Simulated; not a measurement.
# Li3Y2Rh: a trial structure relaxed, part 3 of 3

Aim: relax Li3Y2Rh from this start, ScCo3B2 type (P6/mmm, No. 191), and see where it ends.

DFT PBE, scalar-relativistic, plane waves, PAW.

### 4 Rough relaxation on the coarse mesh (candidate A)

Input file input.yaml:

```yaml
crystal:
  lattice:
    - [5.299163447, 0.0, 0.0]
    - [-2.6495817235, 4.5892101639, 0.0]
    - [0.0, 0.0, 5.8644033921]
  atoms:
    - { symbol: Li, position: [0.5, 0.0, 0.5] }
    - { symbol: Li, position: [0.5, 0.5, 0.5] }
    - { symbol: Li, position: [0.0, 0.5, 0.5] }
    - { symbol: "Y", position: [0.3333333333, 0.6666666667, 0.0] }
    - { symbol: "Y", position: [0.6666666667, 0.3333333333, 0.0] }
    - { symbol: Rh, position: [0.0, 0.0, 0.0] }
basis:
  ecutwfc: 420
kpoints:
  mp_grid: { grid: [6, 6, 4] }
hamiltonian:
  xc: pbe
scf:
  occupations: { method: gaussian, width: 0.1 }
  lower_state_search: "off"
output:
  forces: true
  stress: true
  eigenvalues: true
relax:
  adjacent_minimum: "off"
  f_tol: 0.04
  max_steps: 70
  cell: { stress_tol: 0.4 }
```

On the command line:

```bash
dft run input.yaml --threads 1 --pin off --max-ram 2560MiB --backend cpu --events-out ev --progress --plain --runs-dir out
```

What it wrote, shortened:

```text
Warning: RAYON_NUM_THREADS=1 ignored (pool sized by the plan → 1); use --threads N
[...]
Pseudopotentials: kind: paw
Pseudopotential: Li, paw, valence charge 3, recommended cutoff 420 eV (normal), Li.paw
Pseudopotential: Y, paw, valence charge 11, recommended cutoff 420 eV (normal), Y.paw
Pseudopotential: Rh, paw, valence charge 17, recommended cutoff 420 eV (normal), Rh.paw
Functional definition: PBE
[...]
Crystal: 6 atoms, lattice volume = 142.616 Å³
[...]
    - [5.264901864340978, 0.0, 0.0]
    - [-2.632450932170489, 4.559538762951338, 0.0]
    - [0.0, 0.0, 5.856881031019094]
  atoms:
    - { symbol: Li, position: [0.5, -7.559066409826326e-36, 0.5000000000000001] }
    - { symbol: Li, position: [0.5, 0.5, 0.5000000000000001] }
    - { symbol: Li, position: [0.0, 0.5, 0.5000000000000001] }
    - { symbol: Y, position: [0.3333333333333333, 0.6666666666666669, 0.0] }
    - { symbol: Y, position: [0.6666666666666667, 0.33333333333333337, 0.0] }
    - { symbol: Rh, position: [1.244585520283875e-35, -2.1547892922468775e-35, 0.0] }
```

Run time: 19 s. Hardware: 1 thread of Arm Neoverse V1, shared host; peak memory 0.41 GiB.

Relaxation path:

| step | energy from step 1 (eV/cell) | largest force component (eV/Å) | pressure (GPa) | volume (Å³) |
| --- | --- | --- | --- | --- |
| 1 | 0.0000 | 0.0000 | -0.44 | 142.62 |
| 2 | -0.0031 | 0.0000 | 0.08 | 140.60 |
| 3 | -0.0029 | 0.0000 | 0.08 | 140.60 |

Step 1 is the start. Step 3 repeats the geometry before it on a plane-wave basis chosen anew for that cell, so its energy need not be comparable with the rows above.

|  | before | after | change |
| --- | --- | --- | --- |
| a (Å) | 5.299 | 5.265 | -0.6 % |
| b (Å) | 5.299 | 5.265 | -0.6 % |
| c (Å) | 5.864 | 5.857 | -0.1 % |
| volume (Å³/atom) | 23.77 | 23.43 | -1.4 % |
| shortest distance (Å) | 2.650 | 2.632 | -0.6 % |
| space group (0.01 Å) | P6/mmm | P6/mmm | same |

The run keeps the 24 symmetry operations of the start, so it could not have lowered the symmetry.

### 5 The relaxation (candidate A)

Input file input.yaml:

```yaml
crystal:
  lattice:
    - [5.2649018643, 0.0, 0.0]
    - [-2.6324509322, 4.559538763, 0.0]
    - [0.0, 0.0, 5.856881031]
  atoms:
    - { symbol: Li, position: [0.5, 0.0, 0.5] }
    - { symbol: Li, position: [0.5, 0.5, 0.5] }
    - { symbol: Li, position: [0.0, 0.5, 0.5] }
    - { symbol: "Y", position: [0.3333333333, 0.6666666667, 0.0] }
    - { symbol: "Y", position: [0.6666666667, 0.3333333333, 0.0] }
    - { symbol: Rh, position: [0.0, 0.0, 0.0] }
basis:
  ecutwfc: 420
kpoints:
  mp_grid: { grid: [12, 12, 6] }
hamiltonian:
  xc: pbe
scf:
  occupations: { method: gaussian, width: 0.1 }
output:
  forces: true
  stress: true
  eigenvalues: true
relax:
  adjacent_minimum: "off"
  f_tol: 0.01
  max_steps: 80
  cell: { stress_tol: 0.05 }
```

On the command line:

```bash
dft run input.yaml --threads 1 --pin off --max-ram 2560MiB --backend cpu --events-out ev --progress --plain --runs-dir out
```

What it wrote:

```text
Warning: RAYON_NUM_THREADS=1 ignored (pool sized by the plan → 1); use --threads N
Engine: dft, aarch64-unknown-linux-gnu
Pseudopotentials: kind: paw
Pseudopotential: Li, paw, valence charge 3, recommended cutoff 420 eV (normal), Li.paw
Pseudopotential: Y, paw, valence charge 11, recommended cutoff 420 eV (normal), Y.paw
Pseudopotential: Rh, paw, valence charge 17, recommended cutoff 420 eV (normal), Rh.paw
Functional definition: PBE
  parameter kappa = 0.804
  parameter beta = 0.06672455060314922
  exchange = pbe_x(kappa = kappa, mu = beta*pi^2/3)
  correlation = pbe_c(beta = beta)
Crystal: 6 atoms, lattice volume = 140.597 Å³
Basis set: ecut = 420 eV, 2749 PW (Γ), exchange–correlation on 72×72×80 points (8 copies of the dense FFT grid, shifted against one another)
Bands: 30, of which v1, the nominal top of the filled ones, is band 24 counted from 1 (23 counted from 0)
Symmetry: 24 space group operations
Space group: P6/mmm (ITA 191), of the structure as read, at distance tolerance 5.2e-5 Å
k-points: 76 of 864
Non-local potential: Li, projectors of the file, l = 0: 3, l = 1: 2, l = 2: 1
Non-local potential: Y, projectors of the file, l = 0: 3, l = 1: 2, l = 2: 2, l = 3: 1
Non-local potential: Rh, projectors of the file, l = 0: 3, l = 1: 2, l = 2: 2, l = 3: 1
PAW form: soft (Blöchl's): semilocal exchange-correlation on the pseudo side does not see the compensation charge
PAW one-centre angular grid: Li, 110 points (default); XC on 64 Gauss nodes
PAW one-centre angular grid: Y, 590 points (default); XC on 64 Gauss nodes
PAW one-centre angular grid: Rh, 590 points (default); XC on 64 Gauss nodes
Initial density: superposition of atomic densities (neutral atoms: chi_scale 0, normalization atom), corrected by the library's trained network
Initial wavefunctions: pseudopotential atomic-orbital guess
Functional: x = pbe(κ = 0.804, μ = 0.2195149727645171), c = pbe(β = 0.06672455060314922)
SCF iter   1: F=—  HF=-14712.537780 eV  |F-HF|=—  |Δ(HF+E_count)|=         —  Δρ=9.95e-3  dr2=3.95e-1  ethr=1.77e-3  ⟨swp⟩=5.8  Hψ=8846  notcnv=0
preconditioner: auto → Kerker (q_TF=auto, 2.281 Å⁻¹)  [metal: Δε(μ)=0.004 eV  Ē_g=2.672 eV  σ=0.100 eV  W_gap=0.02  n_scr=22 (ndim 8)  ℏωp=13.3 eV  f_vac=0.007  D(μ)=5.98/eV (n_scr^D=58)]
SCF iter   2: F=—  HF=-14712.509532 eV  |F-HF|=—  |Δ(HF+E_count)|=   2.82e-2  Δρ=4.43e-3  dr2=1.00e-1  ethr=8.23e-4  ⟨swp⟩=1.0  Hψ=2888  notcnv=0
SCF iter   3: F=—  HF=-14712.498999 eV  |F-HF|=—  |Δ(HF+E_count)|=   1.05e-2  Δρ=7.35e-4  dr2=2.11e-3  ethr=2.08e-4  ⟨swp⟩=1.8  Hψ=2394  notcnv=0
SCF iter   4: F=—  HF=-14712.498881 eV  |F-HF|=—  |Δ(HF+E_count)|=   1.17e-4  Δρ=3.02e-4  dr2=3.60e-4  ethr=4.40e-6  ⟨swp⟩=2.1  Hψ=2708  notcnv=0
SCF iter   5: F=—  HF=-14712.498854 eV  |F-HF|=—  |Δ(HF+E_count)|=   2.73e-5  Δρ=1.09e-4  dr2=4.71e-5  ethr=7.49e-7  ⟨swp⟩=2.1  Hψ=2617  notcnv=0
SCF iter   6: F=—  HF=-14712.498847 eV  |F-HF|=—  |Δ(HF+E_count)|=   6.77e-6  Δρ=4.48e-5  dr2=4.81e-6  ethr=9.81e-8  ⟨swp⟩=2.0  Hψ=2789  notcnv=0
SCF iter   7: F=—  HF=-14712.498849 eV  |F-HF|=—  |Δ(HF+E_count)|=   1.23e-6  Δρ=1.21e-5  dr2=3.40e-7  ethr=1.00e-8  ⟨swp⟩=2.0  Hψ=2672  notcnv=0
SCF iter   8: F=-14712.498849 eV  HF=-14712.498849 eV  |F-HF|=1.10e-9  |Δ(HF+E_count)|=   1.82e-7  Δρ=3.11e-6  dr2=1.90e-8  ethr=2.08e-10  ⟨swp⟩=6.5  Hψ=7944  notcnv=0
SCF 1 converged in 8 iterations: F = -14712.498849 eV  dr2 = 1.90e-8
relax step   1: F+E_penalty+E_count = -14712.49884875 eV  Δ(F+E_penalty+E_count) = +0.000e0 eV  max|allowed force component| = 3.547e-17 eV/Å  Δτ_max = 0.0000 Å  P = +0.025 GPa  Ω = 140.597 Å³  (8 SCF iters, dr2 threshold 1.00e-7 eV, accepted)
Crystal: 6 atoms, lattice volume = 140.412 Å³
Basis set: ecut = 420 eV, 2725 PW (Γ), exchange–correlation on 72×72×80 points (8 copies of the dense FFT grid, shifted against one another)
Initial density: handed on by an earlier stage of this run
Initial wavefunctions: those handed on with the density
iter 1 solved again at ethr=4.26e-6 eV; its pass at ethr=3.10e-3 eV (dr2=2.04e-3 eV) is discarded
SCF iter   1: F=—  HF=-14712.499399 eV  |F-HF|=—  |Δ(HF+E_count)|=         —  Δρ=6.73e-4  dr2=2.01e-3  ethr=4.26e-6  ⟨swp⟩=2.0  Hψ=10641  notcnv=0
preconditioner: auto → Kerker (q_TF=auto, 2.281 Å⁻¹)  [metal: Δε(μ)=0.039 eV  Ē_g=2.697 eV  σ=0.100 eV  W_gap=0.21  n_scr=22 (ndim 8)  ℏωp=13.3 eV  f_vac=0.002  D(μ)=6.30/eV (n_scr^D=58)]
SCF iter   2: F=—  HF=-14712.499231 eV  |F-HF|=—  |Δ(HF+E_count)|=   1.67e-4  Δρ=2.74e-4  dr2=4.15e-4  ethr=4.19e-6  ⟨swp⟩=1.0  Hψ=2281  notcnv=0
SCF iter   3: F=—  HF=-14712.499173 eV  |F-HF|=—  |Δ(HF+E_count)|=   5.82e-5  Δρ=7.61e-5  dr2=2.73e-5  ethr=8.65e-7  ⟨swp⟩=1.0  Hψ=2281  notcnv=0
SCF iter   4: F=—  HF=-14712.499154 eV  |F-HF|=—  |Δ(HF+E_count)|=   1.95e-5  Δρ=2.15e-5  dr2=1.41e-6  ethr=5.69e-8  ⟨swp⟩=1.8  Hψ=2344  notcnv=0
SCF iter   5: F=—  HF=-14712.499153 eV  |F-HF|=—  |Δ(HF+E_count)|=   2.90e-7  Δρ=1.27e-5  dr2=3.68e-7  ethr=2.94e-9  ⟨swp⟩=2.0  Hψ=3807  notcnv=0
SCF iter   6: F=-14712.499153 eV  HF=-14712.499153 eV  |F-HF|=1.34e-8  |Δ(HF+E_count)|=   4.73e-8  Δρ=3.90e-6  dr2=4.31e-8  ethr=1.59e-10  ⟨swp⟩=3.0  Hψ=7480  notcnv=0
SCF 2 converged in 6 iterations: F = -14712.499153 eV  dr2 = 4.31e-8
relax step   2: F+E_penalty+E_count = -14712.49915331 eV  Δ(F+E_penalty+E_count) = -3.046e-4 eV  max|allowed force component| = 9.098e-17 eV/Å  Δτ_max = 0.0000 Å  P = +0.004 GPa  Ω = 140.412 Å³  energy of the carried Pulay correction = +1.067e-5 eV  (6 SCF iters, dr2 threshold 7.64e-8 eV, accepted)
Crystal: 6 atoms, lattice volume = 140.500 Å³
iter 1 solved again at ethr=5.23e-7 eV; its pass at ethr=3.10e-3 eV (dr2=2.51e-4 eV) is discarded
SCF iter   1: F=—  HF=-14712.499233 eV  |F-HF|=—  |Δ(HF+E_count)|=         —  Δρ=2.54e-4  dr2=2.60e-4  ethr=5.23e-7  ⟨swp⟩=2.0  Hψ=10621  notcnv=0
preconditioner: auto → Kerker (q_TF=auto, 2.281 Å⁻¹)  [metal: Δε(μ)=0.035 eV  Ē_g=2.703 eV  σ=0.100 eV  W_gap=0.19  n_scr=22 (ndim 8)  ℏωp=13.3 eV  f_vac=0.002  D(μ)=6.37/eV (n_scr^D=58)]
SCF iter   2: F=—  HF=-14712.499217 eV  |F-HF|=—  |Δ(HF+E_count)|=   1.65e-5  Δρ=9.53e-5  dr2=4.85e-5  ethr=5.23e-7  ⟨swp⟩=1.0  Hψ=2280  notcnv=0
SCF iter   3: F=—  HF=-14712.499196 eV  |F-HF|=—  |Δ(HF+E_count)|=   2.14e-5  Δρ=2.71e-5  dr2=3.50e-6  ethr=1.01e-7  ⟨swp⟩=1.0  Hψ=2280  notcnv=0
SCF iter   4: F=—  HF=-14712.499194 eV  |F-HF|=—  |Δ(HF+E_count)|=   1.79e-6  Δρ=7.24e-6  dr2=8.24e-8  ethr=7.29e-9  ⟨swp⟩=1.6  Hψ=2329  notcnv=0
SCF iter   5: F=—  HF=-14712.499194 eV  |F-HF|=—  |Δ(HF+E_count)|=   2.34e-8  Δρ=3.50e-6  dr2=2.53e-8  ethr=1.72e-10  ⟨swp⟩=2.0  Hψ=4110  notcnv=0
SCF iter   6: F=-14712.499194 eV  HF=-14712.499194 eV  |F-HF|=1.81e-9  |Δ(HF+E_count)|=   2.03e-9  Δρ=1.20e-6  dr2=3.31e-9  ethr=2.83e-11  ⟨swp⟩=4.0  Hψ=6719  notcnv=0
SCF 3 converged in 6 iterations: F = -14712.499194 eV  dr2 = 3.31e-9
relax step   3: F+E_penalty+E_count = -14712.49919374 eV  Δ(F+E_penalty+E_count) = -4.042e-5 eV  max|allowed force component| = 5.551e-17 eV/Å  Δτ_max = 0.0000 Å  P = +0.001 GPa  Ω = 140.500 Å³  energy of the carried Pulay correction = +5.358e-6 eV  (6 SCF iters, dr2 threshold 1.36e-8 eV, accepted)
Initial wavefunctions: pseudopotential atomic-orbital guess (no wavefunctions were taken with the density)
iter 1 solved again at ethr=6.28e-7 eV; its pass at ethr=3.10e-3 eV (dr2=3.01e-4 eV) is discarded
SCF iter   1: F=—  HF=-14712.499205 eV  |F-HF|=—  |Δ(HF+E_count)|=         —  Δρ=3.39e-6  dr2=5.50e-9  ethr=6.28e-7  ⟨swp⟩=3.0  Hψ=14318  notcnv=0
eigensolver tolerance schedule: the retry pair's looser diagonalisation over-reported the residual by 54793.64 of it (diagonalisation noise at an unbounded share of the residual, at the tolerance the schedule requests for it); recorded, not acted on — ethr = c·dr2/N_el stays at c = 1.0e-1
preconditioner: auto → Kerker (q_TF=auto, 2.281 Å⁻¹)  [metal: Δε(μ)=0.036 eV  Ē_g=2.702 eV  σ=0.100 eV  W_gap=0.20  n_scr=22 (ndim 8)  ℏωp=13.3 eV  f_vac=0.002  D(μ)=6.35/eV (n_scr^D=58)]
SCF iter   2: F=—  HF=-14712.499189 eV  |F-HF|=—  |Δ(HF+E_count)|=   1.60e-5  Δρ=1.56e-6  dr2=2.23e-9  ethr=1.15e-11  ⟨swp⟩=3.3  Hψ=5414  notcnv=0
SCF iter   3: F=—  HF=-14712.499189 eV  |F-HF|=—  |Δ(HF+E_count)|=  6.13e-10  Δρ=6.77e-7  dr2=9.88e-10  ethr=4.64e-12  ⟨swp⟩=1.4  Hψ=2324  notcnv=0
SCF iter   4: F=—  HF=-14712.499189 eV  |F-HF|=—  |Δ(HF+E_count)|=  1.09e-10  Δρ=2.46e-7  dr2=2.74e-10  ethr=2.06e-12  ⟨swp⟩=1.7  Hψ=2345  notcnv=0
iter 5 did not close the SCF: its close was put off for the readings that it lacked (scf_convergence_deferred on its scf_iter line)
SCF iter   5: F=-14712.499189 eV  HF=-14712.499189 eV  |F-HF|=0.00e0  |Δ(HF+E_count)|=  2.91e-11  Δρ=9.88e-8  dr2=2.85e-11  ethr=1.00e-12  ⟨swp⟩=1.7  Hψ=2350  notcnv=0
SCF iter   6: F=-14712.499189 eV  HF=-14712.499189 eV  |F-HF|=1.82e-12  |Δ(HF+E_count)|=  5.46e-12  Δρ=3.45e-8  dr2=3.24e-12  ethr=1.00e-12  ⟨swp⟩=3.0  Hψ=6920  notcnv=0
SCF 4 converged in 6 iterations: F = -14712.499189 eV  dr2 = 3.24e-12
relax step   4: F+E_penalty+E_count = -14712.49918881 eV  Δ(F+E_penalty+E_count) = +4.926e-6 eV  max|allowed force component| = 4.472e-17 eV/Å  Δτ_max = 0.0000 Å  P = +0.001 GPa  Ω = 140.500 Å³  stress off target by 9.49e-4 GPa  SCF on the basis re-selected at this cell (its energy is not comparable with the rows above)  (6 SCF iters)
basis re-selected at this cell: Δ(F+E_penalty+E_count) = +4.926e-6 eV, ΔP = +0.000 GPa vs the last step (what re-selecting the basis moved, of the pressure what is left beyond the Pulay correction that the steps carried, after the strain that the cell walked since its last selection, with what the two solves' SCF thresholds leave and, on support functions, any second-order correction that the steps lacked; it is no measure of the basis error at this ecutwfc). This SCF's stress stands 9.49e-4 GPa from its target on what of the cell is left free (relax.cell.stress_tol is 5.00e-2 GPa) and its largest allowed force component is 4.47e-17 eV/Å (relax.f_tol is 1.00e-2 eV/Å): within both
SCF converged after 6 iterations
Free energy (F): -14712.499189 eV
Harris-Foulkes:  -14712.499189 eV  (|F-HF|=1.82e-12)
Internal energy: -14712.467415 eV  (E = F + TS)
E sigma→0 (E₀):  -14712.483302 eV
Entropy (-TS):   -0.031774 eV (-5.296 meV/atom)
Fermi energy:    6.733441 eV
--- Per-component energies (eV) ---
  E_band       = -863.285112
  E_kinetic    = 1247.882244
  E_local      = -5254.270150  (includes V_loc(G=0)·N_el)
  E_nonlocal   = 359.102148
  E_hartree    = 1957.770680
  E_xc         = -597.435866
  E_vxc        = -713.690523  (∫ρ·V_xc dr)
  E_paw        = -9302.119007  (= ΣΔE_a)
  E_vpaw       = -417.850998  (= ΣTr[D̂ρ^β])
  E_aug_tail   = 0.000912  (compensation charges beyond the density's cutoff)
  E_ewald      = -3123.398376
  E_smearing   = -0.031774  (= −TS)
  E_closure    = -0.000000  (closes the sum)
  Σ components = -14712.499189   (vs F -14712.499189, Δ=0.00e0)
--- Forces (eV/Å), atoms counted from 1 ---
  atom   1  Li    -0.00000000     0.00000000     0.00000000
  atom   2  Li    -0.00000000    -0.00000000     0.00000000
  atom   3  Li     0.00000000     0.00000000     0.00000000
  atom   4  Y     -0.00000000    -0.00000000     0.00000000
  atom   5  Y      0.00000000     0.00000000    -0.00000000
  atom   6  Rh     0.00000000     0.00000000     0.00000000
  max |Σ_I F_I| component: 9.25e-18 eV/Å
--- Stress (GPa, compression-positive) ---
        0.000949       0.000000       0.000000
        0.000000       0.000949      -0.000000
        0.000000      -0.000000       0.000181
  P = ⅓ Tr σ = 0.0007 GPa (0.007 kbar)
--- Band table (eV; the first three rows and the last of 76) ---
  k-point 0: bands = ["-71.1572", "-39.6302", "-39.5856", "-39.5856", "-39.1064", "-39.1064", "-38.9369", "-36.2233", "-36.0065", "-16.6185", "-16.6185", "-16.2005", "-15.9688", "-15.8128", "-15.8128", "2.2505", "4.4686", "4.9048", "4.9048", "5.1050", "5.1050", "6.4540", "6.6645", "6.6692", "6.7788", "6.7788", "7.1043", "7.1043", "8.2561", "8.2561"]
  k-point 1: bands = ["-71.1572", "-39.6302", "-39.5856", "-39.5856", "-39.1064", "-39.1064", "-38.9368", "-36.2233", "-36.0065", "-16.6185", "-16.6185", "-16.2005", "-15.9691", "-15.8128", "-15.8128", "2.3131", "4.4818", "4.9050", "4.9050", "5.0843", "5.0843", "6.0023", "6.8282", "6.8282", "6.8403", "6.9249", "7.1089", "7.1089", "8.2491", "8.2491"]
  k-point 2: bands = ["-71.1572", "-39.6302", "-39.5856", "-39.5856", "-39.1064", "-39.1064", "-38.9369", "-36.2234", "-36.0065", "-16.6186", "-16.6186", "-16.2004", "-15.9696", "-15.8128", "-15.8128", "2.4535", "4.5295", "4.9054", "4.9054", "5.0451", "5.0451", "5.4268", "6.9300", "6.9300", "7.1184", "7.1184", "7.1335", "7.3099", "8.2349", "8.2349"]
  k-point 75: bands = ["-71.1572", "-39.6079", "-39.6079", "-39.5856", "-39.1076", "-39.1076", "-38.9368", "-36.1145", "-36.1145", "-16.7289", "-16.2185", "-16.2185", "-16.0863", "-16.0863", "-15.6918", "3.9918", "3.9918", "4.2014", "4.6374", "4.6374", "5.3261", "5.7821", "6.2130", "6.2130", "6.6458", "6.6458", "7.7897", "8.3171", "8.3171", "9.1122"]
--- Relaxed structure (3 steps of the walk, 3 accepted, 1 SCFs on fresh bases) ---
  F+E_penalty+E_count = -14712.49918881 eV   max|allowed force component| = 4.472e-17 eV/Å   (the final SCF, on the basis selected at the relaxed cell)
  cell:  # Å, volume = 140.5001 Å³
    - [5.270616827763091, 2.889888451658433e-11, 9.470360334898382e-31]
    - [-2.6353084139065728, 4.564488066442138, 1.495813645618412e-19]
    - [0.0, 1.92142298210833e-19, 5.840139500253654]
  atoms:
    - { symbol: Li, position: [0.5, -3.5854464208645607e-28, 0.5] }
    - { symbol: Li, position: [0.5000000000000001, 0.5, 0.5] }
    - { symbol: Li, position: [-1.0523759478344842e-20, 0.49999999999999994, 0.5] }
    - { symbol: Y, position: [0.3333333333333333, 0.6666666666666667, -1.2037062152420224e-35] }
    - { symbol: Y, position: [0.6666666666666667, 0.3333333333333333, 1.0532429383367696e-35] }
    - { symbol: Rh, position: [-5.53157043737861e-35, 1.231987699488879e-35, 0.0] }
```

Run time: 78 s. Hardware: 1 thread of Arm Neoverse V1, shared host; peak memory 0.54 GiB.

Relaxation path:

| step | E - E(step 1) (eV/cell) | largest force component (eV/Å) | pressure (GPa) | volume (Å³) |
| --- | --- | --- | --- | --- |
| 1 | 0.0000 | 0.0000 | 0.03 | 140.60 |
| 2 | -0.0003 | 0.0000 | 0.00 | 140.41 |
| 3 | -0.0003 | 0.0000 | 0.00 | 140.50 |
| 4 | -0.0003 | 0.0000 | 0.00 | 140.50 |

Step 1 is the start. Step 4 repeats the geometry before it on a plane-wave basis chosen anew for that cell, so its energy need not be comparable with the rows above.

|  | before | after | change |
| --- | --- | --- | --- |
| a (Å) | 5.265 | 5.271 | +0.1 % |
| b (Å) | 5.265 | 5.271 | +0.1 % |
| c (Å) | 5.857 | 5.840 | -0.3 % |
| volume (Å³/atom) | 23.43 | 23.42 | -0.1 % |
| shortest distance (Å) | 2.632 | 2.635 | +0.1 % |
| space group (0.01 Å) | P6/mmm | P6/mmm | same |

Forces and stress were held to the start's 24 operations: a distortion of lower symmetry was not tested.

### 6 What came out

What follows sums up all 3 parts.

Formation energies count from the elements, computed with the same settings in runs not shown here.

Rows marked E are candidates relaxed earlier by the same steps.

```
candidate                            start  space group at the end  atoms  volume (Å³/atom)  energy above the lowest (meV/atom)  gap on the mesh (eV)  formation energy (eV/atom)
        A   ScCo3B2 type (P6/mmm, No. 191)                  P6/mmm      6             23.42                                 0.0                  0.00                      +0.301
       E1  LaAl3Pd2 type (P6/mmm, No. 191)                  P6/mmm      6             23.40                                 0.0                  0.00                      +0.301
```

**Reading.** A and E1 end within 0.1 meV/atom of each other in the same space group, most likely the same structure. Other structures, not tried here, may lie lower. The lowest formation energy here, +0.30 eV/atom, is positive, so the elements lie lower than the structures tried; another structure of the compound can lie lower.
